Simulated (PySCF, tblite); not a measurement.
# C₃H₁₀GeOSi: geometry, infrared bands and NMR shifts

Wanted: the infrared bands and NMR shifts of C₃H₁₀GeOSi (`CC[SiH2][GeH2][CH]=O`), by calculation.

Computed with tblite 0.8.0 and PySCF 2.14.0, with density-fitted response routines of our own, on a single molecule in the gas phase. Atoms are numbered from 0 throughout.

## 1. Starting geometry

16 atoms, charge 0, multiplicity 1; geometry from: force field or distance geometry start.

Bonds of the start (Å): C0–C1 1.53, C1–Si2 1.88, Si2–Ge3 2.32, Ge3–C4 1.91, C4–O5 1.23, C0–H6 1.12, C0–H7 1.11, C0–H8 1.11, C1–H9 1.11, C1–H10 1.10, Si2–H11 1.48, Si2–H12 1.46, Ge3–H13 1.55, Ge3–H14 1.56, C4–H15 1.09.

## 2. Optimising the geometry with GFN2-xTB

The job: settings as JSON, then the geometry in Å.

```
{"job": {"kind": "relax", "xc": "GFN2-xTB", "basis": "xTB"}, "charge": 0, "multiplicity": 1}
C      1.854100     0.838900    -0.524800
C      1.072900    -0.327900    -1.126800
Si     0.260200    -1.352100     0.226900
Ge    -1.306300    -0.050500     1.340000
C     -2.535300     0.699000     0.091500
O     -2.130700     1.442100    -0.795900
H      1.154600     1.530800     0.005900
H      2.629700     0.484000     0.185600
H      2.347700     1.404600    -1.338200
H      1.773100    -0.987600    -1.674300
H      0.297900     0.041800    -1.817000
H     -0.435000    -2.498300    -0.392100
H      1.259400    -1.833600     1.181300
H     -0.573900     1.081200     2.103100
H     -2.081800    -0.935100     2.360400
H     -3.594200     0.471500     0.163100
```

Launch:

```bash
OMP_NUM_THREADS=1 python probes_run.py task.json out
```

This one command runs all jobs of the session in turn.

Log:

```text
step      E/eV     max force
  0    -522.09202    2.108
  1    -522.17457    2.121
  2    -522.23902    0.376
  3    -522.25648    0.323
  4    -522.26846    0.308
  5    -522.28187    0.317
  6    -522.29488    0.282
  7    -522.30539    0.248
  8    -522.31335    0.236
  9    -522.31901    0.168
 10    -522.32209    0.116
 11    -522.32372    0.095
 12    -522.32497    0.090
 13    -522.32616    0.082
 14    -522.32722    0.079
 15    -522.32801    0.073
 16    -522.32861    0.069
 17    -522.32921    0.069
 18    -522.32980    0.064
 19    -522.33028    0.053
 20    -522.33063    0.059
 21    -522.33090    0.052
 22    -522.33116    0.047
 23    -522.33139    0.037
 24    -522.33159    0.041
 25    -522.33178    0.042
 26    -522.33199    0.044
 27    -522.33220    0.052
 28    -522.33243    0.050
 29    -522.33268    0.047
 30    -522.33295    0.041
 31    -522.33320    0.036
 32    -522.33342    0.043
 33    -522.33366    0.055
 34    -522.33400    0.072
 35    -522.33445    0.071
 36    -522.33485    0.049
 37    -522.33510    0.031
 38    -522.33528    0.034
 39    -522.33547    0.041
 40    -522.33568    0.040
 41    -522.33587    0.032
 42    -522.33602    0.027
 43    -522.33615    0.029
 44    -522.33630    0.034
 45    -522.33643    0.032
 46    -522.33655    0.033
 47    -522.33667    0.036
 48    -522.33683    0.032
 49    -522.33703    0.031
 50    -522.33722    0.027
 51    -522.33736    0.023
 52    -522.33745    0.020
 53    -522.33754    0.026
 54    -522.33766    0.031
 55    -522.33784    0.030
 56    -522.33805    0.036
 57    -522.33827    0.039
 58    -522.33844    0.037
 59    -522.33858    0.032
 60    -522.33876    0.043
 61    -522.33907    0.051
 62    -522.33948    0.050
 63    -522.33996    0.055
 64    -522.34051    0.061
 65    -522.34108    0.058
 66    -522.34162    0.077
 67    -522.34140    0.154
 68    -522.34242    0.063
 69    -522.34286    0.043
 70    -522.34337    0.044
 71    -522.34525    0.232
 72    -522.34641    0.120
 73    -522.34775    0.083
 74    -522.34875    0.441
 75    -522.35042    0.090
 76    -522.35111    0.066
 77    -522.35185    0.239
 78    -522.35256    0.163
 79    -522.35415    0.054
 80    -522.35502    0.072
 81    -522.35616    0.113
 82    -522.35742    0.071
 83    -522.35812    0.241
 84    -522.35881    0.091
 85    -522.35933    0.067
 86    -522.35977    0.081
 87    -522.36014    0.084
 88    -522.36039    0.069
 89    -522.36063    0.037
 90    -522.36089    0.028
 91    -522.36114    0.028
 92    -522.36123    0.026
 93    -522.36139    0.029
 94    -522.36158    0.064
 95    -522.36191    0.058
 96    -522.36232    0.054
 97    -522.36261    0.038
 98    -522.36278    0.031
 99    -522.36300    0.030
100    -522.36322    0.040
101    -522.36345    0.037
102    -522.36364    0.036
103    -522.36379    0.018
104    -522.36388    0.034
105    -522.36395    0.045
106    -522.36401    0.033
107    -522.36414    0.024
108    -522.36425    0.023
109    -522.36448    0.030
110    -522.36467    0.034
111    -522.36484    0.042
112    -522.36499    0.047
113    -522.36518    0.038
114    -522.36537    0.034
115    -522.36550    0.030
116    -522.36559    0.025
117    -522.36567    0.024
118    -522.36580    0.035
119    -522.36602    0.048
120    -522.36628    0.047
121    -522.36646    0.033
122    -522.36655    0.042
123    -522.36660    0.027
124    -522.36666    0.026
125    -522.36672    0.020
126    -522.36678    0.020
127    -522.36684    0.022
128    -522.36690    0.024
129    -522.36697    0.026
130    -522.36703    0.024
131    -522.36708    0.016
132    -522.36711    0.010
```

The steps of the relaxation: (not every step is listed)

| step | energy from step 0 (eV) | largest force (eV/Å) |
| --- | --- | --- |
| 0 | 0.0000 | 2.1080 |
| 1 | -0.0825 | 2.1208 |
| 2 | -0.1470 | 0.3764 |
| 3 | -0.1645 | 0.3234 |
| 4 | -0.1764 | 0.3084 |
| 5 | -0.1898 | 0.3171 |
| 6 | -0.2029 | 0.2817 |
| 7 | -0.2134 | 0.2484 |
| 8 | -0.2213 | 0.2365 |
| 19 | -0.2383 | 0.0526 |
| 30 | -0.2409 | 0.0406 |
| 41 | -0.2438 | 0.0318 |
| 52 | -0.2454 | 0.0202 |
| 63 | -0.2479 | 0.0548 |
| 74 | -0.2567 | 0.4410 |
| 85 | -0.2673 | 0.0673 |
| 96 | -0.2703 | 0.0541 |
| 107 | -0.2721 | 0.0236 |
| 118 | -0.2738 | 0.0345 |
| 127 | -0.2748 | 0.0218 |
| 128 | -0.2749 | 0.0235 |
| 129 | -0.2749 | 0.0260 |
| 130 | -0.2750 | 0.0235 |
| 131 | -0.2751 | 0.0162 |
| 132 | -0.2751 | 0.0098 |

Close pairs (by a distance rule), those that changed most:

```
   bond  before (Å)  after (Å)  change (Å)
 Ge3–C4       1.906      1.999      +0.094
Ge3–H14       1.557      1.516      -0.042
Si2–Ge3       2.321      2.360      +0.039
Ge3–H13       1.549      1.517      -0.032
  C0–H6       1.118      1.091      -0.027
 C4–H15       1.085      1.112      +0.027
  C4–O5       1.226      1.202      -0.024
  C0–H7       1.110      1.089      -0.021
```

The final coordinates are the input of the step that follows.

## 3. Infrared spectrum with GFN2-xTB

The job: settings as JSON, then the geometry in Å.

```
{"job": {"kind": "ir", "xc": "GFN2-xTB", "basis": "xTB"}, "charge": 0, "multiplicity": 1}
C      1.657741     0.913516    -0.580442
C      1.165247    -0.420130    -1.131583
Si     0.394603    -1.506646     0.227153
Ge    -1.278885    -0.236905     1.302874
C     -2.368913     0.957653     0.127031
O     -2.205208     1.079123    -1.057659
H      0.827627     1.477373    -0.151865
H      2.405491     0.760387     0.195900
H      2.103156     1.519958    -1.367367
H      1.993912    -0.942288    -1.611782
H      0.421887    -0.228345    -1.907545
H     -0.187025    -2.724921    -0.346712
H      1.420890    -1.895141     1.204489
H     -0.837426     0.715615     2.398563
H     -2.346625    -0.999991     2.061034
H     -3.174070     1.539686     0.626500
```

Log:

```text
mode    cm-1     km/mol
  1      28.9      1.31
  2      51.3      1.51
  3      62.6      0.30
  4      70.3      6.58
  5     116.3      3.09
  6     225.7      0.24
  7     241.3     14.80
  8     273.3      6.81
  9     312.1     26.23
 10     352.1      4.50
 11     427.9     20.25
 12     500.4     63.24
 13     517.4     10.93
 14     561.8      7.04
 15     624.5    402.48
 16     673.7    214.50
 17     715.4     52.20
 18     749.5    136.39
 19     778.2    215.25
 20     802.3     26.27
 21     882.4    197.75
 22     975.4     17.30
 23    1015.7      6.65
 24    1072.4      8.87
 25    1233.9      2.53
 26    1278.8      2.27
 27    1332.4    104.45
 28    1416.1      1.56
 29    1470.5      2.11
 30    1496.4      1.66
 31    1508.7      4.50
 32    1733.7    216.37
 33    1855.0    402.80
 34    1915.3    537.73
 35    2199.7    302.12
 36    2221.6    309.12
 37    2662.2    197.00
 38    2970.5     13.63
 39    2982.1     10.59
 40    2987.8     73.11
 41    3016.2     37.16
 42    3024.1     28.01
```

Which atoms move in the most intense modes:

```csv
cm⁻¹,km/mol,atoms
624,402.5,"H12 37 %, H11 27 %"
674,214.5,"H14 23 %, H13 23 %, C4 12 %"
778,215.2,"H11 42 %, H12 39 %"
1734,216.4,"C4 57 %, O5 43 %"
1855,402.8,"H13 61 %, H14 38 %"
1915,537.7,"H14 61 %, H13 38 %"
2200,302.1,H12 97 %
2222,309.1,H11 97 %
```

## 4. Shielding tensors: PBE0/pcSseg-1

The job, as its differences from that of step 3:

```diff
@@ -1,2 +1,2 @@
-{"job": {"kind": "ir", "xc": "GFN2-xTB", "basis": "xTB"}, "charge": 0, "multiplicity": 1}
+{"job": {"kind": "nmr", "xc": "PBE0", "basis": "pcSseg-1"}, "charge": 0, "multiplicity": 1}
 C      1.657741     0.913516    -0.580442
```

Level: GIAO PBE0/pcSseg-1 NMR shielding, non-relativistic, gas phase.

Log:

```text
coarse grid: 59272 points
cycle   1  E = -2561.0083180253  dE = -2.576e-01  |g| = 1.125e+00  |ddm| = 3.579e+00
cycle   2  E = -2560.5048534065  dE =  5.035e-01  |g| = 1.907e+00  |ddm| = 2.280e+00
cycle   3  E = -2561.1408408890  dE = -6.360e-01  |g| = 3.953e-01  |ddm| = 1.970e+00
cycle   4  E = -2561.1675053380  dE = -2.666e-02  |g| = 9.264e-02  |ddm| = 2.704e-01
cycle   5  E = -2561.1686546953  dE = -1.149e-03  |g| = 1.965e-02  |ddm| = 8.144e-02
cycle   6  E = -2561.1687524429  dE = -9.775e-05  |g| = 6.012e-03  |ddm| = 2.802e-02
cycle   7  E = -2561.1687606731  dE = -8.230e-06  |g| = 1.565e-03  |ddm| = 4.777e-03
final grid: 123520 points
cycle   8  E = -2561.1687164021  dE =  7.667e-07  |g| = 2.739e-03  |ddm| = 4.466e-03
cycle   9  E = -2561.1687124619  dE =  3.940e-06  |g| = 5.401e-03  |ddm| = 5.274e-03
cycle  10  E = -2561.1687177256  dE = -5.264e-06  |g| = 4.639e-04  |ddm| = 3.526e-03
cycle  11  E = -2561.1687177643  dE = -3.867e-08  |g| = 2.781e-05  |ddm| = 3.294e-04
cycle  12  E = -2561.1687177645  dE = -1.746e-10  |g| = 8.546e-06  |ddm| = 4.185e-05
converged SCF energy = -2561.1687177645

GIAO shielding tensors (ppm)
atom      isotropic    diamagn.    paramagn.     s11        s22        s33       span
  0 C      172.704     249.220     -76.516    164.230    168.543    185.339     21.108
  1 C      182.542     252.165     -69.623    175.639    182.080    189.906     14.267
  2 Si     413.718     880.157    -466.439    374.289    396.767    470.098     95.809
  3 Ge    1628.052    2759.129   -1131.076   1520.246   1590.630   1773.281    253.034
  4 C      -57.067     251.298    -308.365   -176.561    -78.485     83.846    260.407
  5 O     -576.484     404.600    -981.084  -1566.069   -529.710    366.325   1932.394
  6 H       30.812      32.889      -2.077     25.704     31.308     35.424      9.720
  7 H       30.764      30.570       0.195     26.749     28.628     36.915     10.166
  8 H       30.141      29.291       0.850     24.983     27.339     38.100     13.117
  9 H       30.727      29.550       1.177     25.512     28.432     38.238     12.727
 10 H       30.315      31.905      -1.590     26.176     27.506     37.262     11.086
 11 H       27.443      28.600      -1.157     23.487     25.505     33.336      9.849
 12 H       27.741      28.824      -1.083     23.995     25.816     33.412      9.417
 13 H       27.463      30.534      -3.071     21.438     23.228     37.724     16.286
 14 H       27.621      29.734      -2.113     21.555     22.644     38.663     17.109
 15 H       19.146      27.004      -7.858     12.849     18.621     25.967     13.118
```

Run time: 21 s. Hardware: 1 thread of AMD EPYC 9R45, shared host; peak memory 0.89 GiB.

The references, computed at this level on geometries of the same kind, shield at (ppm): ¹H TMS 31.72, ¹³C TMS 186.9, ²⁹Si TMS 349.2, ¹⁷O H2O 336.1, ⁷³Ge GeMe4 1331. Their shielding less the atom's gives the shift. The references are single molecules in the gas phase, so shifts against H2O, NH3, PH3, H3PO4 or CFCl3 are not on the usual liquid scales and can be off by tens of ppm. Atoms listed in one row are averaged.

| atoms | environment | σ (ppm) | δ (ppm) |
| --- | --- | --- | --- |
| C4 | carbonyl carbon | -57.1 | 244.0 |
| C0 | methyl carbon | 172.7 | 14.2 |
| C1 | sp3 CH2 bonded to Si | 182.5 | 4.4 |
| H15 | hydrogen on a carbonyl carbon | 19.15 | 12.57 |
| H13, H14 | hydrogen on a germanium bonded to C, Si | 27.54 | 4.18 |
| H11, H12 | hydrogen on a silicon bonded to C, Ge | 27.59 | 4.12 |
| H9, H10 | hydrogen on an sp3 CH2 bonded to Si | 30.52 | 1.20 |
| H6, H7, H8 | hydrogen on a methyl carbon | 30.57 | 1.14 |
| Si2 | silicon bonded to C, Ge, 2 H | 413.7 | -64.6 |
| Ge3 | germanium bonded to C, Si, 2 H | 1628 | -297 |
| O5 | carbonyl oxygen | -576.5 | 912.6 |

The run also stored atomic charges by several schemes (e):

```
atoms  Mulliken    IAO  Hirshfeld  ESP fit
   C0     -0.30  -0.41      -0.12    -0.19
   C1     -0.56  -0.52      -0.15    -0.01
  Si2      0.54   0.49       0.27     0.23
  Ge3     -0.09   0.24       0.21     0.13
   C4      0.01   0.06       0.06     0.34
   O5     -0.33  -0.36      -0.21    -0.40
```

Mayer bond orders: C0–C1 1.05, C1–Si2 0.93, Si2–Ge3 0.87, Ge3–C4 0.81, C4–O5 1.97.

## 5. What came out

| quantity | value |
| --- | --- |
| strongest single infrared mode (GFN2-xTB) | 1915 cm⁻¹, 538 km/mol |
| zero-point energy (GFN2-xTB) | 70.5 kcal/mol |
| ¹³C shifts against TMS (PBE0/pcSseg-1) | 244.0, 14.2, 4.4 ppm |
| ¹H shifts against TMS (PBE0/pcSseg-1, means over atoms taken as alike) | 12.57, 4.18, 4.12, 1.20, 1.14 ppm |
| ²⁹Si shifts against TMS (PBE0/pcSseg-1) | -64.6 ppm |
| ⁷³Ge shifts against GeMe4 (PBE0/pcSseg-1) | -297 ppm |
| ¹⁷O shifts against H2O (PBE0/pcSseg-1) | 912.6 ppm |

In words: Relaxing lowered the energy by 0.275 eV in 132 steps; the close pair that moved most is Ge3–C4, from 1.906 to 1.999 Å. All 42 modes are real, so the xTB geometry is a minimum. The strongest single mode, at 1915 cm⁻¹, moves mainly H14 and H13. Unscaled tight-binding wavenumbers are off by several per cent, some by more. Its intensities can rank the bands wrongly. At PBE0/pcSseg-1: The largest span, 1932 ppm, is at O5, where the paramagnetic term is -981 ppm. Spin-orbit coupling is left out, which matters for shieldings and couplings at and beside the heavy atoms.
